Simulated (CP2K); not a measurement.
# C2H3BFN (SMILES FB1C=NC1): GFN1-xTB

Aim: the vertical ionisation energy of C2H3BFN at GFN1-xTB, from 2 runs. 

Program for the calculation: CP2K 2026.2.

3 further runs of the same task are left out: 1 that didn't finish, 2 set aside as unsound or not needed. Runs told in other sessions of the task aren't counted.

## (1) The structure to begin with

C2H3BFN: 8 atoms, total charge 0, spin state singlet. As SMILES, `FB1C=NC1`. Geometry: relaxed at PBE0-D4/def2-TZVP.

Bond lengths: F1–B2 1.312 Å, B2–C3 1.553 Å, C3–N4 1.291 Å, B2–C5 1.580 Å, N4–C5 1.510 Å, C3–H6 1.087 Å, C5–H7 1.093 Å, C5–H8 1.090 Å. Some angles: F1–B2–C3 135.6°, F1–B2–C5 135.3°, C3–B2–C5 86.1°, B2–C3–N4 90.7°, C3–N4–C5 99.2°, B2–C5–N4 82.2°, B2–C3–H6 145.8°, N4–C3–H6 122.6°, B2–C5–H7 120.5°, B2–C5–H8 118.9°.

## (2) The energy at GFN1-xTB

Contents of mol.inp:

```
&FORCE_EVAL
   METHOD QUICKSTEP
   &DFT
      CHARGE 0
      MULTIPLICITY 1
      &QS
         METHOD XTB
         EPS_DEFAULT 1.0E-10
         &XTB
            GFN_TYPE 1
            CHECK_ATOMIC_CHARGES F
         &END XTB
      &END QS
      &POISSON
         PERIODIC NONE
         POISSON_SOLVER ANALYTIC
      &END POISSON
      &SCF
         SCF_GUESS ATOMIC
         EPS_SCF 1.0E-07
         MAX_SCF 40
         &OT ON
            MINIMIZER DIIS
            PRECONDITIONER FULL_SINGLE_INVERSE
         &END OT
         &OUTER_SCF
            EPS_SCF 1.0E-07
            MAX_SCF 10
         &END OUTER_SCF
      &END SCF
      &PRINT
         &MOMENTS
            PERIODIC F
            REFERENCE COM
            MAX_MOMENT 1
         &END MOMENTS
         &MO_CUBES
            NLUMO 1
            NHOMO -1
            WRITE_CUBE F
         &END MO_CUBES
         &HIRSHFELD OFF
         &END HIRSHFELD
      &END PRINT
   &END DFT
   &SUBSYS
      &CELL
         ABC [angstrom] 14 15.6 15.1
         PERIODIC NONE
      &END CELL
      &COORD
         F      0.213200    -1.007300     1.918400
         B     -0.024100    -0.304800     0.836200
         C      0.319000     1.128500     0.345800
         N      0.303900     0.728600    -0.881200
         C     -0.301700    -0.640600    -0.682300
         H      0.656500     2.120900     0.633900
         H      0.257100    -1.432700    -1.186200
         H     -1.331600    -0.649700    -1.040300
      &END COORD
      &TOPOLOGY
         &CENTER_COORDINATES
         &END CENTER_COORDINATES
      &END TOPOLOGY
   &END SUBSYS
&END FORCE_EVAL

&GLOBAL
   PROJECT mol
   RUN_TYPE ENERGY
   PRINT_LEVEL MEDIUM
&END GLOBAL
```

Started as:

```sh
OMP_NUM_THREADS=1 cp2k.psmp -i mol.inp > mol.out 2>&1
```

Log, shortened:

```text
CP2K| version string:                                       CP2K version 2026.2
[...]
 GLOBAL| Method name                                                        CP2K
[...]
 GLOBAL| Run type                                                         ENERGY
[...]
                             - Atoms:                                          8
[...]
                             - Spherical basis functions:                     26
[...]
 Number of electrons:                                                         26
[...]
     1 OT DIIS     0.80E-01    0.0     0.12427132       -15.4315876968 -1.54E+01
[...]
    19 OT DIIS     0.80E-01    0.0     0.00000009       -15.5609189819 -5.40E-13
  *** SCF run converged in    19 steps ***
[...]
 TB_DIPOLE| Moment [Debye]         -0.69289345       0.09074555       0.14982786
 TB_DIPOLE| Derivative [a.u.]       0.00000000       0.00000000       0.00000000
[...]
 ENERGY| Total FORCE_EVAL ( QS ) energy [hartree]            -15.560918981931263
[...]
```

It took 0.36 s on 1 thread of Arm Neoverse V2, shared host.

## (3) The doublet cation at the same level

Contents of calc.inp:

```
&GLOBAL
   PROJECT_NAME calc
   RUN_TYPE ENERGY
   PRINT_LEVEL MEDIUM
&END

&FORCE_EVAL
   METHOD Quickstep
   &DFT
      CHARGE 1
      MULTIPLICITY 2
      UKS T
      &QS
         METHOD XTB
         EPS_DEFAULT 1.0E-10
         &XTB
            GFN_TYPE 1
            CHECK_ATOMIC_CHARGES F
         &END
      &END
      ! cluster boundary conditions
      &POISSON
         PERIODIC NONE
         POISSON_SOLVER ANALYTIC
      &END
      ! self-consistent field
      &SCF
         SCF_GUESS ATOMIC
         EPS_SCF 1.0E-07
         MAX_SCF 40
         &OT ON
            MINIMIZER DIIS
            PRECONDITIONER FULL_SINGLE_INVERSE
         &END
         &OUTER_SCF
            EPS_SCF 1.0E-07
            MAX_SCF 10
         &END
      &END
      ! extra output
      &PRINT
         &MOMENTS
            PERIODIC F
            REFERENCE COM
            MAX_MOMENT 1
         &END
         &MO_CUBES
            NLUMO 1
            NHOMO -1
            WRITE_CUBE F
         &END
         &HIRSHFELD OFF
         &END
      &END
   &END
   ! atoms, cell and kinds
   &SUBSYS
      &CELL
         ABC [angstrom] 14 15.6 15.1
         PERIODIC NONE
      &END
      &COORD
         F      0.213200    -1.007300     1.918400
         B     -0.024100    -0.304800     0.836200
         C      0.319000     1.128500     0.345800
         N      0.303900     0.728600    -0.881200
         C     -0.301700    -0.640600    -0.682300
         H      0.656500     2.120900     0.633900
         H      0.257100    -1.432700    -1.186200
         H     -1.331600    -0.649700    -1.040300
      &END
      &TOPOLOGY
         &CENTER_COORDINATES
         &END
      &END
   &END
&END
```

Started as:

```sh
OMP_NUM_THREADS=1 cp2k.psmp -i calc.inp -o calc.out
```

Log, shortened:

```text
CP2K| version string:                                       CP2K version 2026.2
[...]
 GLOBAL| Method name                                                        CP2K
[...]
 GLOBAL| Run type                                                         ENERGY
[...]
                             - Atoms:                                          8
[...]
                             - Spherical basis functions:                     26
[...]
 Number of electrons:                                                         13
[...]
     1 OT DIIS     0.80E-01    0.0     0.08231352       -14.7744247823 -1.48E+01
[...]
    31 OT DIIS     0.80E-01    0.0     0.00000007       -14.9933312496 -2.00E-12
  *** SCF run converged in    31 steps ***
[...]
 TB_DIPOLE| Moment [Debye]         -0.62035150       1.57130687      -1.57106556
 TB_DIPOLE| Derivative [a.u.]       0.00000000       0.00000000       0.00000000
[...]
 ENERGY| Total FORCE_EVAL ( QS ) energy [hartree]            -14.993331249628302
[...]
```

Wall time 0.6 s (1 thread of Arm Neoverse V2, shared host).

## (4) Results

At GFN1-xTB:

| quantity | value |
| --- | --- |
| singlet C2H3BFN: total energy | -15.56092 Eh |
| singlet C2H3BFN: dipole moment (from atomic charges alone) | 0.71 D |
| singlet C2H3BFN: HOMO energy | -11.64 eV |
| singlet C2H3BFN: dispersion energy | -5.33 kJ/mol |
| doublet cation: total energy | -14.99333 Eh |
| doublet cation: HOMO energy (highest over α and β) | -19.19 eV |
| doublet cation: dispersion energy | -5.33 kJ/mol |
| vertical ionisation energy (to the doublet cation) | 15.445 eV |

In words: The vertical ionisation energy comes to 15.44 eV (356 kcal/mol). No empirical shift is applied, and without it xTB methods put this difference several eV too high. The dipole (singlet C2H3BFN) comes from point charges on the atoms alone, without atomic dipoles, so it is partial.
